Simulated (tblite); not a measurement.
# C2H5ClInN (SMILES C[C](=N)[InH][Cl]): levels of theory compared

Aim: a comparison of 3 runs (GFN2-xTB, IPEA1-xTB, GFN1-xTB) of C2H5ClInN. 

The calculation is run with tblite 0.8.0.

31 further runs of the same task are left out: 31 set aside as unsound or not needed.

## (1) Starting point

C2H5ClInN has 10 atoms, charge 0, and is taken as a singlet. SMILES: `C[C](=N)[InH][Cl]`. The In4–Cl5 distance was set to 4.256 Å, away from the relaxed value. At this shape a bond of the SMILES string is far longer than usual.

Bond lengths: C1–C2 1.495 Å, C2–N3 1.260 Å, C2–In4 2.187 Å, C1–H6 1.094 Å, C1–H7 1.092 Å, C1–H8 1.095 Å, N3–H9 1.022 Å, In4–H10 1.709 Å. Some angles: C1–C2–N3 120.6°, C1–C2–In4 120.2°, N3–C2–In4 119.2°, C2–C1–H6 110.5°, C2–C1–H7 110.2°, C2–C1–H8 110.5°, C2–N3–H9 113.0°, C2–In4–H10 145.3°, H6–C1–H7 109.4°, H6–C1–H8 106.7°.

## (2) Energy and forces at GFN2-xTB (run 1)

The input, script.py:

```python
import json
import numpy as np
from ase import Atom, Atoms
from tblite.ase import TBLite
from ase.units import Hartree
from ase.units import Debye

atoms = Atoms([
    Atom("C", (-0.570386, -1.845665, 2.737541)),
    Atom("C", (-0.322186, -1.071365, 1.483141)),
    Atom("N", (-0.109386, 0.169735, 1.526041)),
    Atom("In", (-0.325186, -2.086965, -0.454059)),
    Atom("Cl", (0.480500, 1.129300, -3.122400)),
    Atom("H", (0.174814, -2.638765, 2.852541)),
    Atom("H", (-0.531586, -1.182665, 3.604541)),
    Atom("H", (-1.548186, -2.335865, 2.698241)),
    Atom("H", (0.045214, 0.581435, 0.603241)),
    Atom("H", (-0.516386, -3.584365, -1.255459)),
])
start = atoms.get_positions()

atoms.calc = TBLite(method="GFN2-xTB", charge=0, accuracy=0.1)
print(f"E: {atoms.get_potential_energy() / Hartree:.6f} Eh")
print(f"Dipole: {np.linalg.norm(atoms.get_dipole_moment()) / Debye:.4f} D")
print("Charges:", np.round(atoms.get_charges(), 4))
print("Forces (eV/angstrom):")
for a, F in zip(atoms, atoms.get_forces()):
    print(f"{a.symbol:<2} {F[0]:11.6f} {F[1]:11.6f} {F[2]:11.6f}")
json.dump(dict(energy=atoms.get_potential_energy(), forces=atoms.get_forces().tolist(), dipole=atoms.get_dipole_moment().tolist(), charges=atoms.get_charges().tolist(),
               symbols=atoms.get_chemical_symbols(), start=start.tolist(), final=atoms.positions.tolist()), open("results.json", "w"))
```

On the command line:

```sh
python script.py
```

Log:

```text
------------------------------------------------------------
  cycle        total energy    energy error   density error
------------------------------------------------------------
      1     -15.23546974519  -1.5372474E+01   4.6069204E-01
      2     -15.32705815900  -9.1588414E-02   3.4345331E-01
      3     -15.37109115166  -4.4032993E-02   2.7524513E-01
      4     -14.92689060357   4.4420055E-01   2.0977358E-01
      5     -15.33267685251  -4.0578625E-01   1.8942055E-01
      6     -15.37134024888  -3.8663396E-02   1.2014594E-01
      7     -15.37707488223  -5.7346334E-03   8.5114957E-02
      8     -14.93853428337   4.3854060E-01   2.2396412E-01
      9     -15.40245238805  -4.6391810E-01   6.1122084E-02
     10     -15.39294883851   9.5035495E-03   4.3425953E-02
     11     -15.39127934788   1.6694906E-03   4.6925269E-02
     12     -15.39894574523  -7.6663974E-03   4.0338706E-02
     13     -15.40170994622  -2.7642010E-03   3.8041569E-02
     14     -15.39821744469   3.4925015E-03   3.9535934E-02
     15     -15.39869813957  -4.8069488E-04   4.4595918E-02
     16     -15.39631871587   2.3794237E-03   5.9587130E-02
     17     -15.40181925535  -5.5005395E-03   4.5486600E-02
     18     -15.39858188332   3.2373720E-03   3.9889534E-02
     19     -15.39445566931   4.1262140E-03   4.2879378E-02
     20     -15.39137194686   3.0837225E-03   4.5990061E-02
     21     -15.39019003674   1.1819101E-03   4.6453588E-02
     22     -15.40527405921  -1.5084022E-02   1.5282460E-02
     23     -15.40582668276  -5.5262356E-04   3.3424987E-03
     24     -15.40549053045   3.3615231E-04   7.0075912E-03
     25     -15.40557113386  -8.0603406E-05   6.3139278E-03
     26     -15.40578694444  -2.1581058E-04   3.7471829E-03
     27     -15.40584130382  -5.4359381E-05   2.3078585E-03
     28     -15.40586691804  -2.5614221E-05   1.1001615E-03
     29     -15.40587430235  -7.3843121E-06   4.2317395E-04
     30     -15.40587564562  -1.3432692E-06   8.8987018E-05
     31     -15.40587569287  -4.7243665E-08   3.7371043E-05
     32     -15.40587569914  -6.2736270E-09   7.7211218E-06
     33     -15.40587569933  -1.8928326E-10   8.5934640E-06
     34     -15.40587569950  -1.7509194E-10   1.0880355E-06
------------------------------------------------------------

 total:                                   0.029 sec
E: -15.405876 Eh
Dipole: 11.2318 D
Charges: [-0.1164  0.0555 -0.2128  0.3642 -0.5191  0.0898  0.1035  0.0898  0.2185
 -0.0729]
Forces (eV/angstrom):
C    -0.015504   -0.140181   -0.145231
C     0.213432    2.345131    2.175942
N    -0.269590   -1.748605   -0.406813
In    0.271405    0.799390   -1.437119
Cl   -0.161948   -0.621177    0.584189
H     0.051053    0.060994   -0.074821
H     0.008058   -0.015000   -0.117382
H    -0.009285    0.074207   -0.080369
H     0.078399    0.484800    0.080235
H    -0.166021   -1.239559   -0.578630
```

Run time: 0.64 s. Hardware: 1 thread of Intel Xeon at 2.50GHz (Skylake/Cascade Lake), shared host; peak memory 0.067 GiB.

## (3) Energy and gradient at IPEA1-xTB (run 2)

The input, start.xyz:

```xyz
10

C     -0.570386    -1.845665     2.737541
C     -0.322186    -1.071365     1.483141
N     -0.109386     0.169735     1.526041
In    -0.325186    -2.086965    -0.454059
Cl     0.480500     1.129300    -3.122400
H      0.174814    -2.638765     2.852541
H     -0.531586    -1.182665     3.604541
H     -1.548186    -2.335865     2.698241
H      0.045214     0.581435     0.603241
H     -0.516386    -3.584365    -1.255459
```

The input, run.py:

```python
"""IPEA1-xTB energy and gradient with ASE"""
import json
import numpy as np
from ase.io import read
from tblite.ase import TBLite
from ase.units import kJ, mol as mol_
from ase.units import Debye

mol = read("start.xyz")
start = mol.get_positions()

mol.calc = TBLite(method="IPEA1-xTB", charge=0, accuracy=0.1, spin_polarization=1.0)
print(f"Potential energy: {mol.get_potential_energy() / (kJ / mol_):.6f} kJ/mol")
print(f"Dipole: {np.linalg.norm(mol.get_dipole_moment()) / Debye:.4f} D")
for a, q in zip(mol, mol.get_charges()):
    print(f"{a.symbol}{a.index + 1} {q:+.4f}")
print("Forces (eV/angstrom):")
for a, F in zip(mol, mol.get_forces()):
    print(f"{a.symbol:<2} {F[0]:11.6f} {F[1]:11.6f} {F[2]:11.6f}")
json.dump(dict(energy=mol.get_potential_energy(), forces=mol.get_forces().tolist(), dipole=mol.get_dipole_moment().tolist(), charges=mol.get_charges().tolist(),
               symbols=mol.get_chemical_symbols(), start=start.tolist(), final=mol.positions.tolist()), open("results.json", "w"))
```

On the command line:

```sh
python run.py
```

Log:

```text
------------------------------------------------------------
  cycle        total energy    energy error   density error
------------------------------------------------------------
      1     -16.79089430783  -1.6987912E+01   3.6556426E-01
      2     -16.67731357641   1.1358073E-01   2.7734328E-01
      3     -16.80562861421  -1.2831504E-01   2.0175750E-01
      4     -17.12308207874  -3.1745346E-01   5.0394643E-02
      5     -17.13932240014  -1.6240321E-02   1.2438147E-02
      6     -17.14111666175  -1.7942616E-03   5.9363229E-03
      7     -17.14143058308  -3.1392133E-04   2.6861087E-03
      8     -17.14147762993  -4.7046846E-05   1.6038606E-03
      9     -17.14151019852  -3.2568588E-05   1.5938250E-04
     10     -17.14151045466  -2.5614221E-07   2.1663573E-05
     11     -17.14151045602  -1.3626931E-09   5.9036755E-06
     12     -17.14151045617  -1.4765433E-10   1.5075521E-06
------------------------------------------------------------

 total:                                   0.041 sec
Potential energy: -45005.029510 kJ/mol
Dipole: 18.5062 D
C1 -0.0390
C2 +0.1074
N3 -0.2184
In4 +0.4969
Cl5 -0.7781
H6 +0.0736
H7 +0.0761
H8 +0.0736
H9 +0.2054
H10 +0.0026
Forces (eV/angstrom):
C    -0.058886   -0.447938   -0.283728
C     0.278722    2.419640    1.612522
N    -0.240238   -1.640491   -0.532242
In    0.120167    0.184448   -0.963740
Cl   -0.213829   -0.826625    0.759715
H     0.036690    0.071170   -0.024011
H     0.009949   -0.080082   -0.263813
H     0.000434    0.081238   -0.027592
H     0.122853    0.774382    0.149195
H    -0.055863   -0.535742   -0.426306
```

Run time: 2.6 s. Hardware: 1 thread of Intel Xeon at 2.50GHz (Skylake/Cascade Lake), shared host; peak memory 0.091 GiB.

## (4) Energy and forces at GFN1-xTB (run 3)

The input, script.py:

```python
import json
import numpy as np
from tblite.interface import Calculator

symbols = ["C", "C", "N", "In", "Cl", "H", "H", "H", "H", "H"]
numbers = np.array([6, 6, 7, 49, 17, 1, 1, 1, 1, 1])
positions = np.array([
    [-0.570386, -1.845665, 2.737541],
    [-0.322186, -1.071365, 1.483141],
    [-0.109386, 0.169735, 1.526041],
    [-0.325186, -2.086965, -0.454059],
    [0.480500, 1.129300, -3.122400],
    [0.174814, -2.638765, 2.852541],
    [-0.531586, -1.182665, 3.604541],
    [-1.548186, -2.335865, 2.698241],
    [0.045214, 0.581435, 0.603241],
    [-0.516386, -3.584365, -1.255459],
]) / 0.52917721

tb = Calculator("GFN1-xTB", numbers, positions, charge=0, uhf=0)
tb.set("verbosity", 0)
tb.set("accuracy", 0.1)
wfn = tb.singlepoint()

print(f"Energy: {wfn.get('energy'):.8f} Eh")
eps = np.atleast_2d(wfn.get("orbital-energies")) * 27.211386
occ = np.atleast_2d(wfn.get("orbital-occupations"))
filled = occ.sum(axis=0) if eps.shape[0] == 1 else occ[0]
homo = np.nonzero(filled > 0.5)[0].max()
print("  MO   occupation   energy/eV")
for i in range(max(0, homo - 4), min(eps.shape[1], homo + 5)):
    print(f"{i + 1:4d} {filled[i]:10.4f} {eps[0, i]:12.4f}")
mu = wfn.get("dipole") * 2.541746
print(f"Dipole moment: {np.linalg.norm(mu):.4f} D, components " + " ".join(f"{c:.4f}" for c in mu))
q = wfn.get("charges")
g = wfn.get("gradient")
print("atom     charge      dE/dx        dE/dy        dE/dz   (Eh/bohr)")
for i, s in enumerate(symbols):
    print(f"{s:<2}{i + 1:<3} {q[i]:9.4f} {g[i, 0]:12.7f} {g[i, 1]:12.7f} {g[i, 2]:12.7f}")
print(f"gradient norm {np.linalg.norm(g):.6f} Eh/bohr")
out = {k: np.asarray(wfn.get(k)).tolist() for k in ("energy", "gradient", "charges", "dipole", "orbital-energies", "orbital-occupations")}
out.update(symbols=symbols, positions=(positions * 0.529177210903).tolist())
json.dump(out, open("results.json", "w"))
```

On the command line:

```sh
python script.py
```

Log:

```text
Energy: -15.79415023 Eh
  MO   occupation   energy/eV
  10     2.0000     -14.2302
  11     2.0000     -12.4130
  12     2.0000     -10.8073
  13     2.0000     -10.7946
  14     2.0000     -10.7895
  15     0.0000      -9.3493
  16     0.0000      -8.9207
  17     0.0000      -5.8029
  18     0.0000      -5.7018
Dipole moment: 17.9744 D, components -3.3879 -13.3573 11.5406
atom     charge      dE/dx        dE/dy        dE/dz   (Eh/bohr)
C 1     -0.0918    0.0013582    0.0077063    0.0008696
C 2      0.1753   -0.0046060   -0.0306701   -0.0085353
N 3     -0.3424    0.0024385    0.0138415    0.0000960
In4      0.6555   -0.0016858   -0.0037942    0.0111410
Cl5     -0.8137    0.0031739    0.0121523   -0.0115033
H 6      0.0505    0.0004089   -0.0021298   -0.0000525
H 7      0.0735   -0.0001637    0.0005150    0.0027783
H 8      0.0506   -0.0011779   -0.0019017   -0.0001911
H 9      0.2404   -0.0009124   -0.0071814   -0.0040402
H 10     0.0021    0.0011663    0.0114621    0.0094375
gradient norm 0.045100 Eh/bohr
```

Wall time 0.43 s (1 thread of Intel Xeon at 2.50GHz (Skylake/Cascade Lake), shared host); peak memory 0.067 GiB.

## (5) The series

| run | level | spin polarization | energy (Eh) | dipole moment (D) | largest force (eV/Å) | wall time |
| --- | --- | --- | --- | --- | --- | --- |
| 1 | GFN2-xTB | – | -15.405876 | 11.23 | 3.206 | 0.64 s |
| 2 | IPEA1-xTB | 1 | -17.141510 | 18.51 | 2.921 | 2.6 s |
| 3 | GFN1-xTB | – | -15.794150 | 17.97 | 1.654 | 0.43 s |

## (6) Outcome

| quantity | value |
| --- | --- |
| run 3: total energy | -15.79415 Eh |
| run 3: dipole moment | 17.97 D |
| run 3: HOMO energy | -10.79 eV |
| run 3: LUMO energy | -9.35 eV |
| run 3: HOMO–LUMO gap | 1.44 eV |
| run 3: largest force on an atom | 1.654 eV/Å |

**Reading.** The dipole moment (its size) runs from 11.23 D (GFN2-xTB) to 18.51 D (IPEA1-xTB). Force-field and semi-empirical energies have zeros of their own, so their totals don't compare. All runs together took 3.7 s, the longest 2.6 s.
